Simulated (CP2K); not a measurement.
**CH5ClNSi (SMILES C[N][SiH2]Cl) at MNDOD**

What is the vertical electron affinity of CH5ClNSi at MNDOD? 

The results are computed with CP2K 2026.2.

5 further runs of the same task are left out: 1 that didn't finish, 4 set aside as unsound or not needed.

**1. The structure to begin with**

The species is CH5ClNSi (9 atoms), meant as a doublet with charge 0. SMILES: `C[N][SiH2]Cl`. The shape is that of a PBE0-D4/def2-TZVP optimisation. This is one conformer, not always the lowest.

Bond lengths: C1–N2 1.421 Å, N2–Si3 1.730 Å, Si3–Cl4 2.044 Å, C1–H5 1.100 Å, C1–H6 1.103 Å, C1–H7 1.095 Å, Si3–H8 1.485 Å, Si3–H9 1.486 Å. Some angles: C1–N2–Si3 121.0°, N2–Si3–Cl4 109.2°, N2–C1–H5 115.6°, N2–C1–H6 107.9°, N2–C1–H7 110.9°, N2–Si3–H8 109.2°, N2–Si3–H9 111.6°, Cl4–Si3–H8 108.1°, Cl4–Si3–H9 107.8°, H5–C1–H6 106.4°.

**2. Energy and gradient at MNDOD**

The input, run.inp:

```
&global
    project_name run
    run_type ENERGY_FORCE
    print_level MEDIUM
&end global

&force_eval
    method QUICKSTEP
    &dft
        multiplicity 2
        uks T
        &qs
            method MNDOD
            eps_default 1.0E-10
            &se
                &coulomb
                    cutoff [angstrom] 50
                    rc_range [angstrom] 0
                &end coulomb
                &exchange
                    cutoff [angstrom] 50
                    rc_range [angstrom] 0
                &end exchange
            &end se
        &end qs
        ! isolated system
        &poisson
            periodic NONE
            poisson_solver ANALYTIC
        &end poisson
        &scf
            scf_guess ATOMIC
            eps_scf 1.0E-06
            max_scf 80
            &diagonalization
                algorithm STANDARD
            &end diagonalization
            &mixing
                method DIRECT_P_MIXING
                alpha 0.4
            &end mixing
        &end scf
        &print
            &moments
                periodic F
                reference COM
                max_moment 1
            &end moments
            &mo ON
                energies T
                occupation_numbers T
                ndigits 6
                &each
                    qs_scf 0
                &end each
                add_last NUMERIC
            &end mo
            &hirshfeld OFF
            &end hirshfeld
        &end print
    &end dft
    &subsys
        ! vacuum box
        &cell
            abc 11.2 13 10.4
            periodic NONE
        &end cell
        &coord
            UNIT bohr
            C      0.9331468     2.5350676     0.2655065
            N      1.1882598    -0.0396842     0.9860591
            Si    -0.7853702    -2.3383471    -0.2441526
            Cl     0.6037675    -5.8250808     0.6699079
            H      0.2537902     2.8614233    -1.6710848
            H     -0.4624160     3.4204043     1.5357804
            H      2.7040091     3.5628896     0.5580361
            H     -3.3304533    -2.0813444     0.9112259
            H     -0.9371152    -2.1830116    -3.0437819
        &end coord
        &topology
            &center_coordinates
            &end center_coordinates
        &end topology
    &end subsys
    &print
        &forces ON
        &end forces
    &end print
&end force_eval
```

Run with:

```sh
$ OMP_NUM_THREADS=1 cp2k.psmp run.inp > run.out
```

Log:

```text
CP2K| version string:                                       CP2K version 2026.2
[...]
 GLOBAL| Method name                                                        CP2K
[...]
 GLOBAL| Run type                                                   ENERGY_FORCE
[...]
                             - Atoms:                                          9
[...]
                             - Spherical basis functions:                     31
[...]
 Number of electrons:                                                         13
[...]
     1 P_Mix/Diag. 0.40E+00    0.0     0.39065591       -22.2407178552 -2.22E+01
[...]
    22 DIIS/Diag.  0.62E-06    0.0     0.00000095       -27.8280968559 -2.81E-12
  *** SCF run converged in    22 steps ***
  Core-core repulsion energy [eV]:                           1398.31957374600029
  Core Hamiltonian energy [eV]:                             -1198.12030384957711
  Two-electron integral energy [eV]:                        -1914.88059087789497
  Electronic energy [eV]:                                   -2155.56059928852437
  Total energy [eV]:                                         -757.24102554252408
  Atomic reference energy [eV]:                               757.27330105592216
  Heat of formation [kcal/mol]:                                 0.74429107948532
[...]
 SE_DIPOLE| Moment [Debye]          0.37582982      -2.12222415       0.51331181
 SE_DIPOLE| Derivative [a.u.]       0.00000000       0.00000000       0.00000000
 ENERGY| Total FORCE_EVAL ( QS ) energy [hartree]            -27.828096855872516
 FORCES| Atomic forces [hartree/bohr]
 FORCES|   Atom     x               y               z               |f|
 FORCES|      1 -1.17056203E-03 -1.75918495E-03  4.97451743E-03   5.40469895E-03
 FORCES|      2  2.41815947E-02  2.13180686E-02  1.47938330E-02   3.54692412E-02
 FORCES|      3 -4.70026566E-02 -2.85007593E-02 -2.86278981E-02   6.19766049E-02
 FORCES|      4  2.83862593E-03 -6.14673872E-03  1.61535695E-03   6.96057269E-03
 FORCES|      5 -1.84043480E-03  3.28751311E-03 -1.56776753E-02   1.61240332E-02
 FORCES|      6 -1.22795110E-02  8.60443692E-03  1.15772913E-02   1.89435055E-02
 FORCES|      7  1.66683829E-02  6.31262744E-03 -8.42132907E-05   1.78238981E-02
 FORCES|      8  2.00013558E-02 -1.57897661E-03 -1.14896070E-02   2.31205206E-02
 FORCES|      9 -1.39679493E-03 -1.53698652E-03  2.29183950E-02   2.30123053E-02
 FORCES| Sum     6.93889390E-17  1.81799020E-15 -3.40005801E-16
 FORCES| Total atomic force                                       1.85081256E-15
[...]
```

It took 0.26 s on 1 thread of Arm Neoverse V2, shared host.

**3. The singlet anion**

The input, run.inp:

```
&FORCE_EVAL
 METHOD QUICKSTEP
 &DFT
  CHARGE -1
  &QS
   METHOD MNDOD
   EPS_DEFAULT 1.0E-10
   &SE
    &COULOMB
     CUTOFF [angstrom] 50
     RC_RANGE [angstrom] 0
    &END COULOMB
    &EXCHANGE
     CUTOFF [angstrom] 50
     RC_RANGE [angstrom] 0
    &END EXCHANGE
   &END SE
  &END QS
  &POISSON
   PERIODIC NONE
   POISSON_SOLVER ANALYTIC
  &END POISSON
  &SCF
   SCF_GUESS ATOMIC
   EPS_SCF 1.0E-06
   MAX_SCF 100
   ADDED_MOS 2
   &DIAGONALIZATION
    ALGORITHM STANDARD
   &END DIAGONALIZATION
   &MIXING
    METHOD DIRECT_P_MIXING
    ALPHA 0.4
   &END MIXING
  &END SCF
  &PRINT
   &MOMENTS
    PERIODIC F
    REFERENCE COM
    MAX_MOMENT 1
   &END MOMENTS
   &MO ON
    ENERGIES T
    OCCUPATION_NUMBERS T
    NDIGITS 6
    &EACH
     QS_SCF 0
    &END EACH
    ADD_LAST NUMERIC
   &END MO
   &HIRSHFELD OFF
   &END HIRSHFELD
  &END PRINT
 &END DFT
 ! structure
 &SUBSYS
  &CELL
   ABC 11.2 13 10.4
   PERIODIC NONE
  &END CELL
  &COORD
   UNIT bohr
   C      0.9331468     2.5350676     0.2655065
   N      1.1882598    -0.0396842     0.9860591
   Si    -0.7853702    -2.3383471    -0.2441526
   Cl     0.6037675    -5.8250808     0.6699079
   H      0.2537902     2.8614233    -1.6710848
   H     -0.4624160     3.4204043     1.5357804
   H      2.7040091     3.5628896     0.5580361
   H     -3.3304533    -2.0813444     0.9112259
   H     -0.9371152    -2.1830116    -3.0437819
  &END COORD
  &TOPOLOGY
   &CENTER_COORDINATES
   &END CENTER_COORDINATES
  &END TOPOLOGY
 &END SUBSYS
 &PRINT
  &FORCES ON
  &END FORCES
 &END PRINT
&END FORCE_EVAL

&GLOBAL
 PROJECT run
 RUN_TYPE ENERGY_FORCE
 PRINT_LEVEL MEDIUM
&END GLOBAL
```

Run with:

```sh
$ OMP_NUM_THREADS=1 cp2k.psmp run.inp > run.out
```

Log:

```text
CP2K| version string:                                       CP2K version 2026.2
[...]
 GLOBAL| Method name                                                        CP2K
[...]
 GLOBAL| Run type                                                   ENERGY_FORCE
[...]
                             - Atoms:                                          9
[...]
                             - Spherical basis functions:                     31
[...]
 Number of electrons:                                                         26
[...]
     1 P_Mix/Diag. 0.40E+00    0.0     0.76934552       -22.1676506586 -2.22E+01
[...]
    17 DIIS/Diag.  0.10E-06    0.0     0.00000021       -27.9204771212 -1.46E-12
  *** SCF run converged in    17 steps ***
  Core-core repulsion energy [eV]:                           1398.31957374600029
  Core Hamiltonian energy [eV]:                             -1232.05026201139094
  Two-electron integral energy [eV]:                        -1852.04826427354260
  Electronic energy [eV]:                                   -2158.07439414816236
  Total energy [eV]:                                         -759.75482040216184
  Atomic reference energy [eV]:                               757.27330105592216
  Heat of formation [kcal/mol]:                               -57.22520011368363
[...]
 SE_DIPOLE| Moment [Debye]          0.72865459       3.35543649       0.86701989
 SE_DIPOLE| Derivative [a.u.]       0.00000000       0.00000000       0.00000000
 ENERGY| Total FORCE_EVAL ( QS ) energy [hartree]            -27.920477121162946
 FORCES| Atomic forces [hartree/bohr]
 FORCES|   Atom     x               y               z               |f|
 FORCES|      1 -1.00150155E-02 -3.41421935E-02  1.62417861E-02   3.91124728E-02
 FORCES|      2 -8.01749385E-03 -3.82688912E-02 -1.52912722E-02   4.19834640E-02
 FORCES|      3  1.60090685E-02  8.49648821E-02  9.67400120E-03   8.69994699E-02
 FORCES|      4  6.15951130E-03 -2.74489448E-02  5.04489041E-03   2.85803266E-02
 FORCES|      5 -2.36432477E-03  1.00750607E-02 -2.02809140E-02   2.27686704E-02
 FORCES|      6 -1.46568380E-02  2.19809679E-02  8.72393235E-03   2.78225241E-02
 FORCES|      7  1.83411931E-02  1.04607768E-02 -1.48546512E-03   2.11668094E-02
 FORCES|      8  5.33043156E-03 -1.52878996E-02 -1.55933788E-02   2.24785862E-02
 FORCES|      9 -1.07865322E-02 -1.23337584E-02  1.29664200E-02   2.08949497E-02
 FORCES| Sum     2.77555756E-16  4.71844785E-16 -5.75928194E-16
 FORCES| Total atomic force                                       7.94586675E-16
[...]
```

It took 0.22 s on 1 thread of Arm Neoverse V2, shared host.

**4. Summary of results**

Level: MNDOD.

| quantity | value |
| --- | --- |
| doublet CH5ClNSi: total energy | -27.82810 Eh |
| doublet CH5ClNSi: dipole moment | 2.22 D |
| doublet CH5ClNSi: HOMO energy (highest over α and β) | -11.23 eV |
| doublet CH5ClNSi: heat of formation at this unrelaxed shape | 0.7 kcal/mol |
| doublet CH5ClNSi: largest force on an atom | 3.187 eV/Å |
| singlet anion: total energy | -27.92048 Eh |
| singlet anion: HOMO energy | -3.46 eV |
| singlet anion: LUMO energy | 6.17 eV |
| singlet anion: HOMO–LUMO gap | 9.63 eV |
| singlet anion: heat of formation at this unrelaxed shape | -57.2 kcal/mol |
| singlet anion: largest force on an atom | 4.474 eV/Å |
| vertical electron affinity (to the singlet anion) | 2.514 eV |

**Reading.** At fixed nuclei the extra electron is bound by 2.51 eV (58 kcal/mol). The largest force (doublet CH5ClNSi) is 3.19 eV/Å: the shape isn't a stationary point for this species at this level. A minimal valence basis can't be trusted even for the sign of an electron affinity.
